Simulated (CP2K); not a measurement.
**Two attempts at C2H6AlClFN (SMILES C[N](C)[Al]([F])[Cl])**

Wanted: the energy of C2H6AlClFN, MNDO.

Program for the calculation: CP2K 2026.2.

3 further runs of the same task are left out: 1 that didn't finish, 2 set aside as unsound or not needed.

### 1 The system as given

C2H6AlClFN has 12 atoms, charge 0, and is taken as a singlet. SMILES: `C[N](C)[Al]([F])[Cl]`. Geometry: a rough force-field guess. This is one conformer, not always the lowest.

Bond lengths: C1–N2 1.433 Å, N2–C3 1.453 Å, N2–Al4 1.952 Å, Al4–F5 1.766 Å, Al4–Cl6 2.224 Å, C1–H7 1.065 Å, C1–H8 1.146 Å, C1–H9 1.186 Å, C3–H10 1.072 Å, C3–H11 1.141 Å, C3–H12 1.111 Å. Some angles: C1–N2–C3 107.6°, C1–N2–Al4 114.5°, C3–N2–Al4 108.3°, N2–Al4–F5 120.3°, N2–Al4–Cl6 119.2°, F5–Al4–Cl6 120.1°, N2–C1–H7 113.6°, N2–C1–H8 109.4°, N2–C1–H9 107.8°, N2–C3–H10 113.4°.

### 2 First attempt

molecule.xyz

```xyz
12

C     -1.175500    -0.747700     0.238800
N      0.101100    -0.188300     0.571500
C      1.093600    -0.817900    -0.282400
Al     0.225000     1.745600     0.334700
F      0.502300     2.798000     1.725800
Cl    -0.226100     2.627200    -1.656600
H     -1.234800    -1.798500     0.398900
H     -1.440400    -0.474100    -0.842600
H     -1.990200    -0.227900     0.926700
H      0.952700    -0.610600    -1.324600
H      2.125700    -0.449700     0.035000
H      1.143300    -1.911200    -0.091200
```

run.inp

```
&GLOBAL
   PROJECT_NAME run
   RUN_TYPE ENERGY
   PRINT_LEVEL MEDIUM
&END GLOBAL

&FORCE_EVAL
   METHOD Quickstep
   &DFT
      &QS
         METHOD MNDO
         EPS_DEFAULT 1.0E-10
         &SE
            &COULOMB
               CUTOFF [angstrom] 50
               RC_RANGE [angstrom] 0
            &END COULOMB
            &EXCHANGE
               CUTOFF [angstrom] 50
               RC_RANGE [angstrom] 0
            &END EXCHANGE
         &END SE
      &END QS
      &POISSON
         PERIODIC NONE
         POISSON_SOLVER ANALYTIC
      &END POISSON
      &SCF
         SCF_GUESS ATOMIC
         EPS_SCF 1.0E-06
         MAX_SCF 80
         ADDED_MOS 2
         &DIAGONALIZATION
            ALGORITHM STANDARD
         &END DIAGONALIZATION
         &MIXING
            METHOD DIRECT_P_MIXING
            ALPHA 0.4
         &END MIXING
      &PRINT
         &MOMENTS
            PERIODIC F
            REFERENCE COM
            MAX_MOMENT 1
         &END MOMENTS
         &MO ON
            ENERGIES T
            OCCUPATION_NUMBERS T
            NDIGITS 6
            &EACH
               QS_SCF 0
            &END EACH
            ADD_LAST NUMERIC
         &END MO
         &HIRSHFELD OFF
         &END HIRSHFELD
      &END PRINT
   &END DFT
   &SUBSYS
      &CELL
         ABC 12.1 12.7 11.4
         PERIODIC NONE
      &END CELL
      &TOPOLOGY
         COORD_FILE_NAME molecule.xyz
         COORD_FILE_FORMAT XYZ
         &CENTER_COORDINATES
         &END CENTER_COORDINATES
      &END TOPOLOGY
   &END SUBSYS
&END FORCE_EVAL
```

Launch:

```sh
$ OMP_NUM_THREADS=1 cp2k.psmp run.inp > run.out
```

Log:

```text
Possible matches for unknown subsection

 MOMENTS

   subsection MOMENTS in section %__ROOT__%FORCE_EVAL%DFT%ENERGY_CORRECTION%PRINT score:  110
   subsection MOMENTS in section %__ROOT__%FORCE_EVAL%DFT%REAL_TIME_PROPAGATION%PRINT score:  110
   subsection MOMENTS in section %__ROOT__%FORCE_EVAL%DFT%PRINT score:  110
   subsection MOMENTS_FT in section %__ROOT__%FORCE_EVAL%DFT%REAL_TIME_PROPAGATION%PRINT score:  107
   enum SILENT in section %__ROOT__%GLOBAL%PRINT for keyword _SECTION_PARAMETERS_ score:  106

 *******************************************************************************
 *   ___                                                                       *
 *  /   \                                                                      *
 * [ABORT]                                                                     *
 *  \___/               unknown subsection MOMENTS of section PRINT            *
 *    |                                                                        *
 *  O/|                                                                        *
 * /| |                                                                        *
 * / \                                               input/input_parsing.F:192 *
 *******************************************************************************

 ===== Routine Calling Stack =====

            6 section_vals_parse
            5 section_vals_parse
            4 section_vals_parse
            3 section_vals_parse
            2 section_vals_parse
            1 read_input
```

Wall time 1.1 s (1 thread of Intel Xeon Platinum 8259CL at 2.50GHz (Skylake/Cascade Lake), shared host); peak memory 0.16 GiB.

### 3 Diagnosis

The program refused the input.

The log says `\___/               unknown subsection MOMENTS of section PRINT`. Cause: a section of the input isn't closed.

### 4 Second attempt

molecule.xyz is that of step 2.

Edit run.inp of step 2 so:

```diff
@@ -7,4 +7,5 @@
 &FORCE_EVAL
-   METHOD Quickstep
+   METHOD QS
    &DFT
+      # Quickstep
       &QS
@@ -27,2 +28,3 @@
       &END POISSON
+      # SCF settings
       &SCF
@@ -39,2 +41,4 @@
          &END MIXING
+      &END SCF
+      # extra output
       &PRINT
@@ -59,2 +63,3 @@
    &SUBSYS
+      # box in angstrom
       &CELL
```

Launch:

```sh
$ OMP_NUM_THREADS=1 cp2k.psmp run.inp > run.out
```

Log:

```text
CP2K| version string:                                       CP2K version 2026.2
[...]
 GLOBAL| Method name                                                        CP2K
[...]
 GLOBAL| Run type                                                         ENERGY
[...]
                             - Atoms:                                         12
[...]
                             - Spherical basis functions:                     30
[...]
 Number of electrons:                                                         36
[...]
     1 P_Mix/Diag. 0.40E+00    0.0     0.80973685       -44.9414832954 -4.49E+01
[...]
    17 DIIS/Diag.  0.21E-06    0.0     0.00000027       -52.6818191183 -1.46E-11
  *** SCF run converged in    17 steps ***
  Core-core repulsion energy [eV]:                           2707.19148925051422
  Core Hamiltonian energy [eV]:                             -2365.96155888858448
  Two-electron integral energy [eV]:                        -3549.55026530172017
  Electronic energy [eV]:                                   -4140.73669153944411
  Total energy [eV]:                                        -1433.54520228893034
  Atomic reference energy [eV]:                              1428.09113856328827
  Heat of formation [kcal/mol]:                              -125.77370738842079
[...]
 SE_DIPOLE| Moment [Debye]         -0.41116799       2.01038037       0.19262954
 SE_DIPOLE| Derivative [a.u.]       0.00000000       0.00000000       0.00000000
 ENERGY| Total FORCE_EVAL ( QS ) energy [hartree]            -52.681819118270710
[...]
```

It took 0.99 s on 1 thread of Intel Xeon Platinum 8259CL at 2.50GHz (Skylake/Cascade Lake), shared host; peak memory 0.19 GiB.

### 5 What came out

Level: MNDO.

| quantity | value |
| --- | --- |
| total energy | -52.68182 Eh |
| dipole moment | 2.06 D |
| HOMO energy | -10.12 eV |
| LUMO energy | -1.29 eV |
| HOMO–LUMO gap | 8.83 eV |
| heat of formation | -125.8 kcal/mol |
